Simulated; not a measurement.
# CsLuS2 (element-swapped structure): how the settings move a relaxation

Question: which choices in the input matter for CsLuS2 (element-swapped structure)?

Computed with an electronic-structure code (reference: DFT r2SCAN, plane waves, PAW, scalar-relativistic, no spin polarisation, unless a step's input says otherwise).

### Step 1. The structure to begin with

It takes space group R-3m (No. 166, trigonal). The conventional cell has a = 4.079 Å, b = 4.079 Å, c = 23.325 Å, α = 90.00°, β = 90.00°, γ = 120.00°. Around S (site symmetry 3m) lie 3 Lu at 2.80 Å and 3 Cs at 3.34 Å. Lu (site symmetry -3m) has 6 S at 2.80 Å as nearest neighbours. Around Cs (site symmetry -3m) lie 6 S at 3.34 Å.

Structure file:

```
CELL_PARAMETERS angstrom
4.07887 0.00000 0.00000
-2.03944 3.53241 0.00000
0.00000 -2.35494 7.77502
ATOMIC_POSITIONS crystal
S 0.23179 0.46358 0.69537
S 0.76821 0.53642 0.30463
Lu 0.50000 0.00000 0.50000
Cs 0.00000 0.00000 0.00000
```

### Step 2. The reference run

input.yaml reads:

```yaml
crystal:
  lattice:
    - [4.078872, 0.0, 0.0]
    - [-2.039436, 3.532411, 0.0]
    - [0.0, -2.354938, 7.775015]
  atoms:
    - { symbol: S, position: [0.23179, 0.46358, 0.69537] }
    - { symbol: S, position: [0.76821, 0.53642, 0.30463] }
    - { symbol: Lu, position: [0.5, 0.0, 0.5] }
    - { symbol: Cs, position: [0.0, 0.0, 0.0] }
  symmetry: { tolerance: 0.0003 }
kpoints:
  mp_grid: { grid: [5, 5, 5], shift: [0, 0, 0] }
magnetization:
  spin_polarized: false
scf:
  occupations: { method: cold, width: 0.0521 }
hamiltonian:
  pseudopotentials: { kind: paw }
  xc: r2scan
basis:
  ecutwfc: 500
output:
  forces: true
  stress: true
  eigenvalues: true
relax:
  max_steps: 40
  cell: {}
```

Run with:

```bash
> dft run input.yaml --threads 1 --pin off --max-ram 2560MiB --backend cpu --events-out ev --progress --plain --runs-dir out
```

Output (excerpt; [...] marks lines left out):

```text
Warning: crystal.lattice misses the space group found at crystal.symmetry.tolerance 3.0e-4 in a digit that the deck types, which is why this is a warning: making the lattice exact moves one of its numbers by a whole unit of that number's last typed decimal, or more. The operation that it [...]
Warning: RAYON_NUM_THREADS=1 ignored (pool sized by the plan → 1); use --threads N
[...]
Pseudopotentials: kind: paw
Pseudopotential: S, paw, valence charge 6, recommended cutoff 500 eV (meta_gga), S.paw
Pseudopotential: Lu, paw, valence charge 25, recommended cutoff 500 eV (meta_gga), Lu.paw
Pseudopotential: Cs, paw, valence charge 9, recommended cutoff 500 eV (meta_gga), Cs.paw
Functional definition: r2SCAN
[...]
Crystal: 4 atoms, lattice volume = 112.024 Å³
[...]
        0.027206       0.000000      -0.000000
       -0.000000       0.027206      -0.000000
       -0.000000      -0.000000      -0.001526
  P = ⅓ Tr σ = 0.0176 GPa (0.176 kbar)
--- Band table (eV; the first three rows and the last of 19) ---
[... band rows left out ...]
[...]
--- Relaxed structure (4 steps of the walk, 4 accepted, 1 SCFs on fresh bases) ---
  F+E_penalty+E_count = -22249.60939891 eV   max|allowed force component| = 2.100e-3 eV/Å   (the final SCF, on the basis selected at the relaxed cell)
  cell:  # Å, volume = 111.2486 Å³
    - [3.998420148904985, -1.738222494038564e-33, 0.0]
    - [-1.9992100744524925, 3.462733423955224, -5.93822200576332e-7]
    - [0.0, -2.308487571382209, 8.035021726704437]
  atoms:
    - { symbol: S, position: [0.2262312680146794, 0.4524625360293588, 0.6786938040440383] }
    - { symbol: S, position: [0.7737687319853205, 0.547537463970641, 0.3213061959559615] }
    - { symbol: Lu, position: [0.5, 0.0, 0.5] }
    - { symbol: Cs, position: [-1.75626750006503e-25, -3.5125349991688814e-25, -2.7367034629898104e-32] }
```

It took 60 s on 1 thread of Arm Neoverse V2, shared host; peak memory 0.67 GiB.

[end of part 1 of 4]
